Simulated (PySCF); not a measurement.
# RuN6H18 (+3): ligand-field states, part 3 of 3

PySCF 2.14.0. Atoms count from 0. Earlier steps stand in the parts before.

## (8) Ligand-field states: state-averaged CASSCF (bond length × 1.09)

What the job is given:

```
{"job": {"kind": "lf", "basis": {"metal": "x2c-TZVPall", "ligand": "x2c-SVPall"}, "nevpt": true, "reuse": true}, "charge": 3, "metal": "Ru", "open_shell": "d5"}
Ru     0.000000     0.000000     0.000000
N      0.000000     0.000000     2.299900
H      0.942357     0.000000     2.690237
H     -0.471179     0.816105     2.690237
H     -0.471179    -0.816105     2.690237
N      0.000000     0.000000    -2.299900
H     -0.942357     0.000000    -2.690237
H      0.471179     0.816105    -2.690237
H      0.471179    -0.816105    -2.690237
N      2.299900     0.000000     0.000000
H      2.690237     0.942357     0.000000
H      2.690237    -0.471179     0.816105
H      2.690237    -0.471179    -0.816105
N     -2.299900     0.000000     0.000000
H     -2.690237    -0.942357     0.000000
H     -2.690237     0.471179     0.816105
H     -2.690237     0.471179    -0.816105
N      0.000000     2.299900     0.000000
H      0.000000     2.690237     0.942357
H      0.816105     2.690237    -0.471179
H     -0.816105     2.690237    -0.471179
N     -0.000000    -2.299900     0.000000
H     -0.000000    -2.690237    -0.942357
H      0.816105    -2.690237     0.471179
H     -0.816105    -2.690237     0.471179
```

With the program's defaults for keys left out, this is: state-averaged CASSCF of the metal d shell, SC-NEVPT2 on the averaged canonical orbitals, state-interaction spin-orbit coupling.

Output:

```text
basis functions 237, electrons 101, active (5e, 5o)
start from the orbitals of the previous structure
stage 1: DIIS on the effective Fock matrix, level shift 0.30
cycle   1  E = -4862.7137767473  dE = -4.863e+03  max|g| = 4.372e+00
cycle   2  E = -4864.0372087148  dE = -1.323e+00  max|g| = 2.878e-01
cycle   3  E = -4864.0965973292  dE = -5.939e-02  max|g| = 8.445e-02
cycle   4  E = -4864.1028772002  dE = -6.280e-03  max|g| = 3.715e-02
cycle   5  E = -4864.1041627702  dE = -1.286e-03  max|g| = 1.817e-02
cycle   6  E = -4864.1043989409  dE = -2.362e-04  max|g| = 7.403e-03
cycle   7  E = -4864.1044557501  dE = -5.681e-05  max|g| = 3.506e-03
cycle   8  E = -4864.1044693571  dE = -1.361e-05  max|g| = 1.865e-03
cycle   9  E = -4864.1044730555  dE = -3.698e-06  max|g| = 9.791e-04
cycle  10  E = -4864.1044737967  dE = -7.412e-07  max|g| = 4.940e-04
cycle  11  E = -4864.1044739773  dE = -1.806e-07  max|g| = 2.396e-04
cycle  12  E = -4864.1044740201  dE = -4.284e-08  max|g| = 1.099e-04
cycle  13  E = -4864.1044740338  dE = -1.370e-08  max|g| = 5.208e-05
cycle  14  E = -4864.1044740372  dE = -3.324e-09  max|g| = 2.553e-05
cycle  15  E = -4864.1044740379  dE = -6.967e-10  max|g| = 1.193e-05
cycle  16  E = -4864.1044740381  dE = -1.919e-10  max|g| = 5.795e-06
converged average energy = -4864.1044740381

 mult deg   label        CASSCF/cm-1   NEVPT2/cm-1
   2   2   2Eg                 0.0           0.0
   2   1   2Ag               117.0         135.0
   4   2   4Eg              6527.3       13742.5
   4   1   4Ag              6590.7       13816.9
   4   2   4Eg             12009.7       18259.9
   4   1   4Ag             12073.6       18338.3
   6   1   6Ag              3354.6       18958.0
   2   2   2Eg             16778.2       22988.1
   2   1   2Ag             16836.2       23057.6
   2   1   2Ag             18022.1       24490.5
   2   1   2Ag             19975.4       26075.9
   2   2   2Eg             20019.8       26128.6
   2   2   2Eg             22017.7       27955.7
   2   1   2Ag             26583.9       31635.7
   2   2   2Eg             26637.5       31701.2
   2   2   2Eg             27914.5       31829.1
   2   1   2Ag             27967.9       31896.8
   2   1   2Ag             30896.9       36241.6
   4   1   4Ag             24636.9       37229.7
   4   2   4Eg             25753.7       38059.4
   4   1   4Ag             29533.7       41689.1
   4   2   4Eg             29552.0       41707.0
   4   2   4Eg             31106.1       42540.2
   2   2   2Eg             34444.6       42705.2
   2   1   2Ag             35559.1       45689.0
   4   1   4Ag             38765.3       47634.5
   2   2   2Eg             38056.3       49092.3
   2   1   2Ag             38064.7       49099.6
   2   2   2Eg             41411.5       50720.1
   4   2   4Eg             40378.4       51589.8
   4   1   4Ag             40410.0       51625.1
   2   1   2Ag             43531.2       53414.0
   2   2   2Eg             43542.9       53431.2
   2   2   2Eg             43317.4       53543.9
   2   1   2Ag             43307.1       53545.5
   2   2   2Eg             44931.8       54308.4
   2   1   2Ag             44943.9       54313.5
   2   1   2Ag             44897.5       54418.7
   2   1   2Ag             47975.3       55990.4
   2   2   2Eg             49928.4       57934.6
   2   2   2Eg             52707.0       62318.1
   2   1   2Ag             52730.8       62344.7
   2   2   2Eg             58487.8       63695.0
   2   1   2Ag             54783.6       64212.0
   2   2   2Eg             54786.6       64226.2
   4   1   4Ag             53551.5       68968.2
   4   2   4Eg             53591.6       69030.8
   4   1   4Ag             59196.2       73806.1
   4   2   4Eg             59239.4       73870.1
   2   1   2Ag             62012.8       75565.6
   2   1   2Ag             68048.5       75570.1
   2   2   2Eg             68065.3       75611.0
   2   2   2Eg             62059.6       75617.9
   2   2   2Eg             67444.6       77618.4
   2   1   2Ag             67470.8       77663.6
   2   1   2Ag             64486.7       79096.9
   2   2   2Eg             70378.5       83112.0
   2   2   2Eg             72913.6       84022.8
   2   1   2Ag             72900.0       84043.3
   2   1   2Ag             74626.9       84294.9

spin-orbit levels / cm-1
      0.00  x2  2Eg 0.68 2Ag 0.30
   1882.63  x2  2Eg 0.99
   1974.18  x2  2Ag 0.69 2Eg 0.30
  14557.02  x2  4Eg 0.74 4Ag 0.17 6Ag 0.06
  14567.64  x2  4Eg 0.56 4Ag 0.35 6Ag 0.06
  14770.45  x2  4Eg 0.62 4Ag 0.30 6Ag 0.06
  15230.53  x2  4Eg 0.90 4Ag 0.08
  15275.31  x2  4Ag 0.60 4Eg 0.38
  15483.88  x2  4Eg 0.60 4Ag 0.39
  19546.23  x2  4Eg 0.90 4Ag 0.09
  19610.14  x2  4Eg 0.79 4Ag 0.17
  19619.86  x2  4Eg 0.61 4Ag 0.35
  19736.53  x2  4Eg 0.92 4Ag 0.05
  19784.70  x2  4Ag 0.79 4Eg 0.18
  19831.34  x2  4Ag 0.49 4Eg 0.48
  20752.45  x2  6Ag 0.93 4Eg 0.05
  20762.21  x2  6Ag 0.91 4Eg 0.04
  20763.16  x2  6Ag 0.91 4Eg 0.04
  23981.07  x2  2Eg 0.96
  24017.44  x2  2Ag 0.61 2Eg 0.36
  24895.44  x2  2Eg 0.62 2Ag 0.36
  25898.57  x2  2Ag 0.95
  27329.38  x2  2Eg 0.56 2Ag 0.39
  27675.85  x2  2Ag 0.57 2Eg 0.39
  27700.54  x2  2Eg 0.96
  29425.85  x2  2Eg 0.98
  29430.20  x2  2Eg 0.98
  32422.28  x2  2Ag 0.34 2Ag 0.32 2Eg 0.17
  32426.44  x2  2Eg 0.55 2Eg 0.43
  33144.20  x2  2Eg 0.61 2Ag 0.35
```

Wall time 30 s (1 thread of Intel Xeon Platinum 8488C, shared host); peak memory 0.65 GiB.

Warnings kept with the result: strongly covalent, metal-shell active space is small for this complex.

In short:

```
             quantity      value
spin-orbit constant ζ  1039 cm⁻¹
```

Powder susceptibility:

```
T (K)  χT (cm³ K/mol)  μ(eff)
    2           0.473    1.95
   20           0.485    1.97
  100           0.539    2.08
  300           0.672    2.32
```

## (9) The runs side by side

From the NEVPT2 states (cm⁻¹; the spread is that of the fitted one-electron ligand-field levels):

| step | setting | ground state | next state | orbital spread | Racah B | ζ | μ(eff), 300 K |
| --- | --- | --- | --- | --- | --- | --- | --- |
| 2 | as given | 2Eg | 2Ag at 300 | 37663 | 709 | 1025 | 2.22 |
| 3 | bond length × 0.92 | 2Eg | 2Ag at 501 | 53992 | 628 | 1007 | 2.15 |
| 4 | bond length × 0.95 | 2Eg | 2Ag at 426 | 47204 | 658 | 1015 | 2.17 |
| 5 | bond length × 0.98 | 2Eg | 2Ag at 348 | 41246 | 687 | 1021 | 2.20 |
| 6 | bond length × 1.02 | 2Eg | 2Ag at 254 | 34379 | 730 | 1029 | 2.24 |
| 7 | bond length × 1.05 | 2Eg | 2Ag at 197 | 30053 | 749 | 1034 | 2.27 |
| 8 | bond length × 1.09 | 2Eg | 2Ag at 135 | 25350 | 745 | 1039 | 2.32 |

## (10) Outcome

The summary covers parts 1 to 3.

| quantity | value |
| --- | --- |
| spin-orbit constant ζ (step 2, state-averaged CASSCF) | 1025 cm⁻¹ |
| ground multiplicity, μ(eff) at 300 K (step 2, 6 donors at 2.11 Å) | 2, 2.22 μB |
| ground multiplicity, μ(eff) at 300 K (step 3, 6 donors at 1.94 Å) | 2, 2.15 μB |
| ground multiplicity, μ(eff) at 300 K (step 4, 6 donors at 2.00 Å) | 2, 2.17 μB |
| ground multiplicity, μ(eff) at 300 K (step 5, 6 donors at 2.07 Å) | 2, 2.20 μB |
| ground multiplicity, μ(eff) at 300 K (step 6, 6 donors at 2.15 Å) | 2, 2.24 μB |
| ground multiplicity, μ(eff) at 300 K (step 7, 6 donors at 2.22 Å) | 2, 2.27 μB |
| ground multiplicity, μ(eff) at 300 K (step 8, 6 donors at 2.30 Å) | 2, 2.32 μB |

In words: In step 2, χT goes from 0.43 at 2 K to 0.62 cm³ K/mol at 300 K, as higher levels fill or mix in. The spread of the ligand-field levels runs from 25350 cm⁻¹ (bond length × 1.09) to 53992 cm⁻¹ (bond length × 0.92); μ(eff) at 300 K: 2.15 to 2.32 μB. The bonding is strongly covalent, and an active space of the metal's shell alone is small for it, so these values are rough.
